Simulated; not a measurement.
# Cd4TeP2: from a guess to a relaxed structure, part 2 of 3

Aim: relax a trial structure of Cd4TeP2 and see where it ends.

DFT PBE, scalar-relativistic, plane waves, PAW.

## Step 3: Coarse relaxation

input.yaml reads:

```yaml
crystal:
  lattice:
    - [-2.3595198, 2.3595198, 8.27676677]
    - [2.3595198, -2.3595198, 8.27676677]
    - [2.3595198, 2.3595198, -8.27676677]
  atoms:
    - { symbol: Cd, position: [0.32751, 0.32751, 0.0] }
    - { symbol: Cd, position: [0.67249, 0.67249, 0.0] }
    - { symbol: Cd, position: [0.5, 0.0, 0.5] }
    - { symbol: Cd, position: [0.0, 0.5, 0.5] }
    - { symbol: Te, position: [0.5, 0.5, 0.0] }
    - { symbol: P, position: [0.13680001, 0.13680001, 0.0] }
    - { symbol: P, position: [0.86319999, 0.86319999, 0.0] }
basis:
  ecutwfc: 420
kpoints:
  mp_grid: { grid: [6, 6, 6] }
hamiltonian:
  xc: pbe
scf:
  occupations: { method: gaussian, width: 0.1 }
  lower_state_search: "off"
output:
  forces: true
  stress: true
  eigenvalues: true
relax:
  adjacent_minimum: "off"
  f_tol: 0.04
  max_steps: 70
  cell: { stress_tol: 0.4 }
```

Command:

```console
$ dft run input.yaml --threads 1 --pin off --max-ram 2560MiB --backend cpu --events-out ev --progress --plain --runs-dir out
```

What it wrote:

```text
Warning: RAYON_NUM_THREADS=1 ignored (pool sized by the plan → 1); use --threads N
basis.fft_grid_basis auto: the FFT boxes are laid along the combinations [[1, 0, 1], [0, 1, 1], [0, 0, 1]] of the cell's own vectors, 4.719, 4.719 and 8.924 Å long. The dense box has 32×32×60 points. Along the cell's own vectors, as sized, it would have 60×60×60, 3.52 times as many. Of the 16 symmetry operations that the crystal satisfies within crystal.symmetry.tolerance (time reversal apart; of a slab, those that keep its plane) the dense box along the cell's own vectors carries 16, and the one as laid loses 12 of those. basis.fft_grid_basis: typed keeps the cell's own vectors: state it where this run's energies or levels are differenced outside the engine with another run's, or held beside a run that keeps those vectors.
Engine: dft, x86_64-unknown-linux-gnu
Pseudopotentials: kind: paw
Pseudopotential: Cd, paw, valence charge 20, recommended cutoff 420 eV (normal), Cd.paw
Pseudopotential: Te, paw, valence charge 16, recommended cutoff 420 eV (normal), Te.paw
Pseudopotential: P, paw, valence charge 5, recommended cutoff 420 eV (normal), P.paw
Functional definition: PBE
  parameter kappa = 0.804
  parameter beta = 0.06672455060314922
  exchange = pbe_x(kappa = kappa, mu = beta*pi^2/3)
  correlation = pbe_c(beta = beta)
Crystal: 7 atoms, lattice volume = 184.318 Å³
Basis set: ecut = 420 eV, 3587 PW (Γ), FFT grids on a1+a3, a2+a3, a3, exchange–correlation on 64×64×120 points (8 copies of the dense FFT grid, shifted against one another)
Bands: 64, of which v1, the nominal top of the filled ones, is band 53 counted from 1 (52 counted from 0)
Symmetry: 16 space group operations
Space group: I4/mmm (ITA 139), of the structure as read, at distance tolerance 5.7e-5 Å
k-points: 30 of 216
Non-local potential: Cd, projectors of the file, l = 0: 3, l = 1: 2, l = 2: 2, l = 3: 1
Non-local potential: Te, projectors of the file, l = 0: 2, l = 1: 2, l = 2: 2, l = 3: 2
Non-local potential: P, projectors of the file, l = 0: 2, l = 1: 2, l = 2: 2
PAW form: soft (Blöchl's): semilocal exchange-correlation on the pseudo side does not see the compensation charge
PAW one-centre angular grid: Cd, 590 points (default); XC on 64 Gauss nodes
PAW one-centre angular grid: Te, 590 points (default); XC on 64 Gauss nodes
PAW one-centre angular grid: P, 110 points (default); XC on 64 Gauss nodes
Initial density: superposition of atomic densities (neutral atoms: chi_scale 0, normalization atom), corrected by the library's trained network
Initial wavefunctions: pseudopotential atomic-orbital guess
Functional: x = pbe(κ = 0.804, μ = 0.2195149727645171), c = pbe(β = 0.06672455060314922)
SCF iter   1: F=—  HF=-41501.004510 eV  |F-HF|=—  |Δ(HF+E_count)|=         —  Δρ=3.88e-3  dr2=1.01e-1  ethr=1.77e-3  ⟨swp⟩=8.0  Hψ=8356  notcnv=0  defer=18
preconditioner: auto → LDOS  [metal: Δε(μ)=0.007 eV  Ē_g=10.897 eV  σ=0.100 eV  W_gap=0.04  n_scr=50 (ndim 8)  ℏωp=21.9 eV  f_vac=0.049  D(μ)=4.95/eV (n_scr^D=32)  β→1.0]
SCF iter   2: F=—  HF=-41500.998258 eV  |F-HF|=—  |Δ(HF+E_count)|=   6.25e-3  Δρ=2.00e-3  dr2=7.90e-3  ethr=9.52e-5  ⟨swp⟩=2.5  Hψ=2893  notcnv=0  defer=47
SCF iter   3: F=—  HF=-41500.996674 eV  |F-HF|=—  |Δ(HF+E_count)|=   1.58e-3  Δρ=9.89e-4  dr2=1.37e-3  ethr=7.45e-6  ⟨swp⟩=2.0  Hψ=3417  notcnv=0  defer=47
SCF iter   4: F=—  HF=-41500.996209 eV  |F-HF|=—  |Δ(HF+E_count)|=   4.65e-4  Δρ=9.43e-5  dr2=1.59e-5  ethr=1.29e-6  ⟨swp⟩=2.0  Hψ=3408  notcnv=0  defer=47
SCF iter   5: F=—  HF=-41500.996218 eV  |F-HF|=—  |Δ(HF+E_count)|=   9.04e-6  Δρ=3.62e-5  dr2=2.50e-6  ethr=1.50e-8  ⟨swp⟩=2.9  Hψ=2879  notcnv=0  defer=47
SCF iter   6: F=—  HF=-41500.996219 eV  |F-HF|=—  |Δ(HF+E_count)|=   8.09e-7  Δρ=9.25e-6  dr2=1.99e-7  ethr=2.36e-9  ⟨swp⟩=2.0  Hψ=2772  notcnv=0  defer=47
SCF iter   7: F=-41500.996219 eV  HF=-41500.996219 eV  |F-HF|=1.36e-8  |Δ(HF+E_count)|=   6.58e-8  Δρ=2.75e-6  dr2=2.38e-8  ethr=9.43e-11  ⟨swp⟩=12.1  Hψ=9099  notcnv=0
SCF 1 converged in 7 iterations: F = -41500.996219 eV  dr2 = 2.38e-8
relax step   1: F+E_penalty+E_count = -41500.99621870 eV  Δ(F+E_penalty+E_count) = +0.000e0 eV  max|allowed force component| = 1.645e0 eV/Å  Δτ_max = 0.0000 Å  P = +11.073 GPa  Ω = 184.318 Å³  (7 SCF iters, dr2 threshold 1.00e-7 eV, accepted)
Crystal: 7 atoms, lattice volume = 199.544 Å³
Basis set: ecut = 420 eV, 3903 PW (Γ), FFT grids on a1+a3, a2+a3, a3, exchange–correlation on 64×64×120 points (8 copies of the dense FFT grid, shifted against one another)
Initial density: handed on by an earlier stage of this run
Initial wavefunctions: those handed on with the density
iter 1 solved again at ethr=1.83e-4 eV; its pass at ethr=3.10e-3 eV (dr2=1.94e-1 eV) is discarded
SCF iter   1: F=—  HF=-41503.056635 eV  |F-HF|=—  |Δ(HF+E_count)|=         —  Δρ=6.70e-3  dr2=1.94e-1  ethr=1.83e-4  ⟨swp⟩=2.0  Hψ=10055  notcnv=0
preconditioner: auto → LDOS  [metal: Δε(μ)=0.045 eV  Ē_g=10.600 eV  σ=0.100 eV  W_gap=0.24  n_scr=50 (ndim 8)  ℏωp=21.0 eV  f_vac=0.050  D(μ)=6.87/eV (n_scr^D=50)  β→1.0]
SCF iter   2: F=—  HF=-41503.035046 eV  |F-HF|=—  |Δ(HF+E_count)|=   2.16e-2  Δρ=4.01e-3  dr2=3.40e-2  ethr=1.83e-4  ⟨swp⟩=2.0  Hψ=3176  notcnv=0
SCF iter   3: F=—  HF=-41503.027519 eV  |F-HF|=—  |Δ(HF+E_count)|=   7.53e-3  Δρ=1.97e-3  dr2=8.66e-3  ethr=3.21e-5  ⟨swp⟩=2.1  Hψ=3675  notcnv=0
SCF iter   4: F=—  HF=-41503.025276 eV  |F-HF|=—  |Δ(HF+E_count)|=   2.24e-3  Δρ=6.49e-4  dr2=1.12e-3  ethr=8.17e-6  ⟨swp⟩=2.0  Hψ=3083  notcnv=0
SCF iter   5: F=—  HF=-41503.025000 eV  |F-HF|=—  |Δ(HF+E_count)|=   2.76e-4  Δρ=1.70e-4  dr2=7.04e-5  ethr=1.06e-6  ⟨swp⟩=2.0  Hψ=2590  notcnv=0
SCF iter   6: F=—  HF=-41503.024994 eV  |F-HF|=—  |Δ(HF+E_count)|=   5.61e-6  Δρ=2.33e-5  dr2=1.90e-6  ethr=6.64e-8  ⟨swp⟩=2.0  Hψ=2733  notcnv=0
SCF iter   7: F=-41503.024994 eV  HF=-41503.024994 eV  |F-HF|=1.38e-9  |Δ(HF+E_count)|=   2.68e-8  Δρ=6.36e-6  dr2=8.90e-8  ethr=6.60e-10  ⟨swp⟩=10.0  Hψ=8786  notcnv=0
SCF 2 converged in 7 iterations: F = -41503.024994 eV  dr2 = 8.90e-8
relax step   2: F+E_penalty+E_count = -41503.02499429 eV  Δ(F+E_penalty+E_count) = -2.029e0 eV  max|allowed force component| = 1.319e0 eV/Å  Δτ_max = 0.1370 Å  P = +3.834 GPa  Ω = 199.544 Å³  energy of the carried Pulay correction = -4.136e-3 eV  (7 SCF iters, dr2 threshold 7.00e-7 eV, accepted)
Crystal: 7 atoms, lattice volume = 201.114 Å³
Basis set: ecut = 420 eV, 3929 PW (Γ), FFT grids on a1+a3, a2+a3, a3, exchange–correlation on 64×64×120 points (8 copies of the dense FFT grid, shifted against one another)
iter 1 solved again at ethr=1.28e-4 eV; its pass at ethr=3.10e-3 eV (dr2=1.36e-1 eV) is discarded
SCF iter   1: F=—  HF=-41504.490902 eV  |F-HF|=—  |Δ(HF+E_count)|=         —  Δρ=7.16e-3  dr2=1.40e-1  ethr=1.28e-4  ⟨swp⟩=1.9  Hψ=10377  notcnv=0
preconditioner: auto → LDOS  [metal: Δε(μ)=0.006 eV  Ē_g=10.479 eV  σ=0.100 eV  W_gap=0.03  n_scr=50 (ndim 8)  ℏωp=20.9 eV  f_vac=0.049  D(μ)=5.62/eV (n_scr^D=32)  β→1.0]
SCF iter   2: F=—  HF=-41504.481826 eV  |F-HF|=—  |Δ(HF+E_count)|=   9.08e-3  Δρ=4.55e-3  dr2=5.32e-2  ethr=1.28e-4  ⟨swp⟩=2.4  Hψ=3569  notcnv=0
SCF iter   3: F=—  HF=-41504.466689 eV  |F-HF|=—  |Δ(HF+E_count)|=   1.51e-2  Δρ=1.16e-3  dr2=5.08e-3  ethr=5.02e-5  ⟨swp⟩=2.1  Hψ=3485  notcnv=0
SCF iter   4: F=—  HF=-41504.465962 eV  |F-HF|=—  |Δ(HF+E_count)|=   7.27e-4  Δρ=3.11e-4  dr2=3.29e-4  ethr=4.79e-6  ⟨swp⟩=2.1  Hψ=2641  notcnv=0
SCF iter   5: F=—  HF=-41504.466017 eV  |F-HF|=—  |Δ(HF+E_count)|=   5.44e-5  Δρ=1.08e-4  dr2=2.51e-5  ethr=3.11e-7  ⟨swp⟩=2.0  Hψ=2741  notcnv=0
SCF iter   6: F=—  HF=-41504.466021 eV  |F-HF|=—  |Δ(HF+E_count)|=   4.49e-6  Δρ=2.70e-5  dr2=1.25e-6  ethr=2.36e-8  ⟨swp⟩=2.0  Hψ=2833  notcnv=0
SCF iter   7: F=-41504.466021 eV  HF=-41504.466021 eV  |F-HF|=3.63e-8  |Δ(HF+E_count)|=   2.94e-7  Δρ=5.73e-6  dr2=1.33e-7  ethr=6.60e-10  ⟨swp⟩=9.0  Hψ=8565  notcnv=0
SCF 3 converged in 7 iterations: F = -41504.466021 eV  dr2 = 1.33e-7
relax step   3: F+E_penalty+E_count = -41504.46602130 eV  Δ(F+E_penalty+E_count) = -1.441e0 eV  max|allowed force component| = 7.439e-1 eV/Å  Δτ_max = 0.1919 Å  P = +2.099 GPa  Ω = 201.114 Å³  energy of the carried Pulay correction = -4.544e-3 eV  (7 SCF iters, dr2 threshold 7.00e-7 eV, accepted)
[... from here on, the SCF cycles and remarks between the steps are left out ...]
relax step   4: F+E_penalty+E_count = -41505.29519663 eV  Δ(F+E_penalty+E_count) = -8.292e-1 eV  max|allowed force component| = 1.047e0 eV/Å  Δτ_max = 0.1380 Å  P = +1.856 GPa  Ω = 200.693 Å³  energy of the carried Pulay correction = -4.435e-3 eV  (6 SCF iters, dr2 threshold 7.00e-7 eV, accepted)
relax step   5: F+E_penalty+E_count = -41505.84893497 eV  Δ(F+E_penalty+E_count) = -5.537e-1 eV  max|allowed force component| = 4.773e-1 eV/Å  Δτ_max = 0.1952 Å  P = +0.863 GPa  Ω = 200.489 Å³  energy of the carried Pulay correction = -4.382e-3 eV  (6 SCF iters, dr2 threshold 7.00e-7 eV, accepted)
relax step   6: F+E_penalty+E_count = -41506.26810097 eV  Δ(F+E_penalty+E_count) = -4.192e-1 eV  max|allowed force component| = 6.298e-1 eV/Å  Δτ_max = 0.1978 Å  P = +1.006 GPa  Ω = 198.175 Å³  energy of the carried Pulay correction = -3.778e-3 eV  (7 SCF iters, dr2 threshold 7.00e-7 eV, accepted)
relax step   7: F+E_penalty+E_count = -41506.45961136 eV  Δ(F+E_penalty+E_count) = -1.915e-1 eV  max|allowed force component| = 4.855e-1 eV/Å  Δτ_max = 0.1963 Å  P = +0.682 GPa  Ω = 198.049 Å³  energy of the carried Pulay correction = -3.745e-3 eV  (6 SCF iters, dr2 threshold 7.00e-7 eV, accepted)
relax step   8: F+E_penalty+E_count = -41506.58940907 eV  Δ(F+E_penalty+E_count) = -1.298e-1 eV  max|allowed force component| = 1.291e-1 eV/Å  Δτ_max = 0.1963 Å  P = +0.577 GPa  Ω = 199.653 Å³  energy of the carried Pulay correction = -4.165e-3 eV  (7 SCF iters, dr2 threshold 7.00e-7 eV, accepted)
relax step   9: F+E_penalty+E_count = -41506.54189031 eV  Δ(F+E_penalty+E_count) = +4.752e-2 eV  max|allowed force component| = 3.005e-1 eV/Å  Δτ_max = 0.1029 Å  P = -1.209 GPa  Ω = 209.915 Å³  energy of the carried Pulay correction = -6.772e-3 eV  (6 SCF iters, dr2 threshold 7.00e-7 eV, rejected (line search))
relax step  10: F+E_penalty+E_count = -41506.60273234 eV  Δ(F+E_penalty+E_count) = -1.332e-2 eV  max|allowed force component| = 2.232e-1 eV/Å  Δτ_max = 0.0177 Å  P = -0.209 GPa  Ω = 203.235 Å³  energy of the carried Pulay correction = -5.090e-3 eV  (8 SCF iters, accepted)
relax step  11: F+E_penalty+E_count = -41506.60884689 eV  Δ(F+E_penalty+E_count) = -6.115e-3 eV  max|allowed force component| = 4.298e-2 eV/Å  Δτ_max = 0.0264 Å  P = +0.042 GPa  Ω = 202.514 Å³  energy of the carried Pulay correction = -4.905e-3 eV  (5 SCF iters, dr2 threshold 7.00e-7 eV, accepted)
relax step  12: F+E_penalty+E_count = -41506.60908485 eV  Δ(F+E_penalty+E_count) = -2.380e-4 eV  max|allowed force component| = 1.226e-3 eV/Å  Δτ_max = 0.0054 Å  P = -0.005 GPa  Ω = 202.662 Å³  energy of the carried Pulay correction = -4.944e-3 eV  (4 SCF iters, dr2 threshold 1.15e-7 eV, accepted)
relax step  13: F+E_penalty+E_count = -41506.71660811 eV  Δ(F+E_penalty+E_count) = -1.075e-1 eV  max|allowed force component| = 2.224e-3 eV/Å  Δτ_max = 0.0000 Å  P = +1.001 GPa  Ω = 202.662 Å³  stress off target by 1.48e0 GPa  SCF on the basis re-selected at this cell (its energy is not comparable with the rows above)  (6 SCF iters)
relax step  14: F+E_penalty+E_count = -41506.73783164 eV  Δ(F+E_penalty+E_count) = -2.122e-2 eV  max|allowed force component| = 8.816e-2 eV/Å  Δτ_max = 0.0184 Å  P = -0.005 GPa  Ω = 208.141 Å³  energy of the carried Pulay correction = -1.385e-3 eV  (5 SCF iters, dr2 threshold 7.00e-7 eV, accepted)
relax step  15: F+E_penalty+E_count = -41506.74008222 eV  Δ(F+E_penalty+E_count) = -2.251e-3 eV  max|allowed force component| = 1.030e-2 eV/Å  Δτ_max = 0.0181 Å  P = +0.067 GPa  Ω = 207.802 Å³  energy of the carried Pulay correction = -1.295e-3 eV  (5 SCF iters, dr2 threshold 4.86e-7 eV, accepted)
iter 1 solved again at ethr=2.00e-7 eV; its pass at ethr=3.10e-3 eV (dr2=2.12e-4 eV) is discarded
SCF iter   1: F=—  HF=-41506.740882 eV  |F-HF|=—  |Δ(HF+E_count)|=         —  Δρ=1.03e-4  dr2=1.32e-6  ethr=2.00e-7  ⟨swp⟩=4.2  Hψ=13201  notcnv=0
SCF iter   2: F=—  HF=-41506.741302 eV  |F-HF|=—  |Δ(HF+E_count)|=   4.20e-4  Δρ=2.22e-5  dr2=5.99e-7  ethr=1.25e-9  ⟨swp⟩=3.0  Hψ=3940  notcnv=0
SCF iter   3: F=—  HF=-41506.741301 eV  |F-HF|=—  |Δ(HF+E_count)|=   4.66e-7  Δρ=1.02e-5  dr2=1.43e-7  ethr=5.65e-10  ⟨swp⟩=2.0  Hψ=3517  notcnv=0
SCF iter   4: F=—  HF=-41506.741301 eV  |F-HF|=—  |Δ(HF+E_count)|=   2.07e-7  Δρ=2.38e-6  dr2=7.69e-9  ethr=1.35e-10  ⟨swp⟩=2.0  Hψ=2815  notcnv=0
SCF iter   5: F=-41506.741301 eV  HF=-41506.741301 eV  |F-HF|=0.00e0  |Δ(HF+E_count)|=   1.57e-8  Δρ=6.61e-7  dr2=6.97e-10  ethr=4.23e-12  ⟨swp⟩=8.1  Hψ=7617  notcnv=0
SCF 16 converged in 5 iterations: F = -41506.741301 eV  dr2 = 6.97e-10
relax step  16: F+E_penalty+E_count = -41506.74130135 eV  Δ(F+E_penalty+E_count) = -1.219e-3 eV  max|allowed force component| = 1.032e-2 eV/Å  Δτ_max = 0.0000 Å  P = +0.061 GPa  Ω = 207.802 Å³  stress off target by 8.38e-2 GPa  SCF on the basis re-selected at this cell (its energy is not comparable with the rows above)  (5 SCF iters)
basis re-selected at this cell: Δ(F+E_penalty+E_count) = -1.219e-3 eV, ΔP = -0.006 GPa vs the last step (what re-selecting the basis moved, of the pressure what is left beyond the Pulay correction that the steps carried, after the strain that the cell walked since its last selection, with what the two solves' SCF thresholds leave and, on support functions, any second-order correction that the steps lacked; it is no measure of the basis error at this ecutwfc). This SCF's stress stands 8.38e-2 GPa from its target on what of the cell is left free (relax.cell.stress_tol is 4.00e-1 GPa) and its largest allowed force component is 1.03e-2 eV/Å (relax.f_tol is 4.00e-2 eV/Å): within both
SCF converged after 5 iterations
Free energy (F): -41506.741301 eV
Harris-Foulkes:  -41506.741301 eV  (|F-HF|=0.00e0)
Internal energy: -41506.723447 eV  (E = F + TS)
E sigma→0 (E₀):  -41506.732374 eV
Entropy (-TS):   -0.017854 eV (-2.551 meV/atom)
Fermi energy:    7.663611 eV
--- Per-component energies (eV) ---
  E_band       = -2357.372482
  E_kinetic    = 2335.368232
  E_local      = -17758.499573  (includes V_loc(G=0)·N_el)
  E_nonlocal   = -111.212206
  E_hartree    = 8419.624631
  E_xc         = -949.783366
  E_vxc        = -1106.147382  (∫ρ·V_xc dr)
  E_paw        = -22133.711978  (= ΣΔE_a)
  E_vpaw       = -2556.133220  (= ΣTr[D̂ρ^β])
  E_aug_tail   = -0.000137  (compensation charges beyond the density's cutoff)
  E_ewald      = -11308.509051
  E_smearing   = -0.017854  (= −TS)
  E_closure    = -0.000000  (closes the sum)
  Σ components = -41506.741301   (vs F -41506.741301, Δ=0.00e0)
--- Forces (eV/Å), atoms counted from 1 ---
  atom   1  Cd    -0.00000000    -0.00000000    -0.01032462
  atom   2  Cd    -0.00000000    -0.00000000     0.01032462
  atom   3  Cd     0.00000000     0.00000000     0.00000000
  atom   4  Cd     0.00000000     0.00000000     0.00000000
  atom   5  Te    -0.00000000     0.00000000     0.00000000
  atom   6  P      0.00000000     0.00000000    -0.00281524
  atom   7  P      0.00000000    -0.00000000     0.00281524
  max |Σ_I F_I| component: 4.16e-17 eV/Å
--- Stress (GPa, compression-positive) ---
        0.083770      -0.000000       0.000000
       -0.000000       0.083770      -0.000000
       -0.000000      -0.000000       0.016616
  P = ⅓ Tr σ = 0.0614 GPa (0.614 kbar)
--- Band table (eV; the first three rows and the last of 30) ---
  k-point 0: bands = ["-94.9950", "-94.9950", "-94.8101", "-94.8101", "-56.0914", "-56.0914", "-56.0630", "-56.0629", "-56.0183", "-56.0183", "-55.8687", "-55.8687", "-55.8677", "-55.8677", "-55.8674", "-55.8674", "-29.6214", "-29.6088", "-29.6067", "-29.6067", "-29.5920", "-4.8981", "-3.8870", "-1.5656", "-1.0816", "-1.0381", "-1.0058", "-0.9649", "-0.9649", "-0.8564", "-0.8564", "-0.7815", "-0.7650", "-0.7336", "-0.7336", "-0.7181", "-0.6818", "-0.6544", "-0.6544", "-0.6229", "-0.5817", "-0.5372", "-0.0867", "0.1144", "3.0853", "3.4911", "3.4911", "3.8105", "5.7211", "5.7211", "6.0151", "7.1534", "7.3374", "7.3374", "7.5209", "8.3642", "10.4336", "11.0749", "11.0749", "11.9343", "12.2704", "12.7263", "13.4839", "13.4839"]
  k-point 1: bands = ["-94.9950", "-94.9950", "-94.8101", "-94.8101", "-56.0915", "-56.0913", "-56.0630", "-56.0629", "-56.0184", "-56.0182", "-55.8687", "-55.8687", "-55.8677", "-55.8677", "-55.8675", "-55.8674", "-29.6212", "-29.6084", "-29.6066", "-29.6066", "-29.5920", "-4.7485", "-3.8569", "-1.6297", "-1.1344", "-1.0704", "-0.9903", "-0.9742", "-0.9458", "-0.8833", "-0.8494", "-0.8431", "-0.7948", "-0.7535", "-0.7181", "-0.6906", "-0.6808", "-0.6656", "-0.6588", "-0.6313", "-0.5923", "-0.5586", "-0.4363", "0.2381", "3.0195", "3.1869", "3.7773", "3.9774", "4.5866", "6.0147", "6.8859", "7.1507", "7.3443", "7.5454", "8.2125", "8.7112", "10.3098", "10.5857", "11.5890", "11.7049", "12.1311", "13.1066", "13.2432", "13.6332"]
  k-point 2: bands = ["-94.9950", "-94.9950", "-94.8101", "-94.8101", "-56.0917", "-56.0912", "-56.0630", "-56.0630", "-56.0185", "-56.0181", "-55.8687", "-55.8687", "-55.8678", "-55.8677", "-55.8675", "-55.8674", "-29.6209", "-29.6075", "-29.6066", "-29.6066", "-29.5919", "-4.4006", "-3.7858", "-1.7419", "-1.3324", "-1.2064", "-1.0474", "-0.9845", "-0.9828", "-0.9106", "-0.8953", "-0.8794", "-0.8155", "-0.8112", "-0.7146", "-0.7111", "-0.7030", "-0.6689", "-0.6650", "-0.6322", "-0.6311", "-0.6126", "-0.6070", "0.4444", "2.5063", "2.7145", "3.5022", "3.8565", "6.0370", "6.2515", "6.7306", "7.3721", "7.3798", "7.7420", "9.4854", "9.7171", "10.1928", "10.4087", "10.6737", "12.3623", "12.3678", "12.7920", "13.1190", "13.4936"]
  k-point 29: bands = ["-94.9950", "-94.9950", "-94.8101", "-94.8100", "-56.0914", "-56.0914", "-56.0630", "-56.0629", "-56.0183", "-56.0183", "-55.8687", "-55.8687", "-55.8677", "-55.8677", "-55.8674", "-55.8674", "-29.6214", "-29.6088", "-29.6067", "-29.6067", "-29.5920", "-4.8262", "-3.9692", "-1.6314", "-1.0798", "-1.0383", "-0.9983", "-0.9951", "-0.9951", "-0.8459", "-0.8459", "-0.7969", "-0.7650", "-0.7406", "-0.7206", "-0.6881", "-0.6881", "-0.6670", "-0.6670", "-0.6633", "-0.5857", "-0.5366", "-0.0330", "0.1326", "3.3511", "3.3511", "3.4867", "4.1781", "5.8000", "5.8000", "5.9820", "6.5586", "7.1672", "7.9868", "8.0095", "8.0095", "9.9692", "9.9692", "11.0649", "11.3336", "12.4137", "12.4137", "12.8340", "13.4131"]
--- Relaxed structure (14 steps of the walk, 13 accepted, 2 SCFs on fresh bases) ---
  F+E_penalty+E_count = -41506.74130135 eV   max|allowed force component| = 1.032e-2 eV/Å   (the final SCF, on the basis selected at the relaxed cell)
  cell:  # Å, volume = 207.8021 Å³
    - [-2.7952513618239765, 2.7952513618239765, 6.64887552849405]
    - [2.7952513618239765, -2.7952513618239765, 6.64887552849405]
    - [2.7952513618239765, 2.7952513618239765, -6.64887552849405]
  atoms:
    - { symbol: Cd, position: [0.2780699052754385, 0.2780699052754385, -1.2384237713103748e-34] }
    - { symbol: Cd, position: [0.7219300947245615, 0.7219300947245615, -2.622061904214185e-34] }
    - { symbol: Cd, position: [0.49999999999999994, 1.2051396715708877e-18, 0.49999999999999994] }
    - { symbol: Cd, position: [1.205139671570888e-18, 0.49999999999999994, 0.49999999999999994] }
    - { symbol: Te, position: [0.49999999999999994, 0.49999999999999994, -1.4157074990482891e-33] }
    - { symbol: P, position: [0.08562730911886013, 0.08562730911886013, 3.7709483934790093e-34] }
    - { symbol: P, position: [0.91437269088114, 0.91437269088114, -3.2553138187632626e-34] }
```

Wall time 3.8 min (1 thread of Intel Xeon Platinum 8488C (Sapphire Rapids), shared host); peak memory 0.69 GiB.

Step by step:

| step | E - E(step 1) (eV/cell) | largest force component (eV/Å) | pressure (GPa) | volume (Å³) |
| --- | --- | --- | --- | --- |
| 1 | 0.0000 | 1.6448 | 11.07 | 184.32 |
| 2 | -2.0288 | 1.3192 | 3.83 | 199.54 |
| 3 | -3.4698 | 0.7440 | 2.10 | 201.11 |
| 4 | -4.2990 | 1.0471 | 1.86 | 200.69 |
| 5 | -4.8527 | 0.4773 | 0.86 | 200.49 |
| 6 | -5.2719 | 0.6298 | 1.01 | 198.17 |
| 7 | -5.4634 | 0.4855 | 0.68 | 198.05 |
| 8 | -5.5932 | 0.1291 | 0.58 | 199.65 |
| 9 | -5.5457 | 0.3005 | -1.21 | 209.91 |
| 10 | -5.6065 | 0.2232 | -0.21 | 203.23 |
| 11 | -5.6126 | 0.0430 | 0.04 | 202.51 |
| 12 | -5.6129 | 0.0012 | 0.00 | 202.66 |
| 13 | -5.7204 | 0.0022 | 1.00 | 202.66 |
| 14 | -5.7416 | 0.0882 | -0.01 | 208.14 |
| 15 | -5.7439 | 0.0103 | 0.07 | 207.80 |
| 16 | -5.7451 | 0.0103 | 0.06 | 207.80 |

Step 1 is the start. Steps 13, 16 each repeat the geometry before them on a plane-wave basis chosen anew, so the energy can jump there without any move. Step 9 was tried and not accepted.

Lengths and angles in the start's conventional setting:

|  | before | after | change |
| --- | --- | --- | --- |
| a (Å) | 4.719 | 5.591 | +18.5 % |
| b (Å) | 4.719 | 5.591 | +18.5 % |
| c (Å) | 16.554 | 13.298 | -19.7 % |
| volume (Å³/atom) | 26.33 | 29.69 | +12.7 % |
| shortest distance (Å) | 2.360 | 2.277 | -3.5 % |
| space group (0.01 Å) | I4/mmm | I4/mmm | same |

The run keeps the 16 symmetry operations of the start, so it could not have lowered the symmetry.

[end of part 2 of 3]
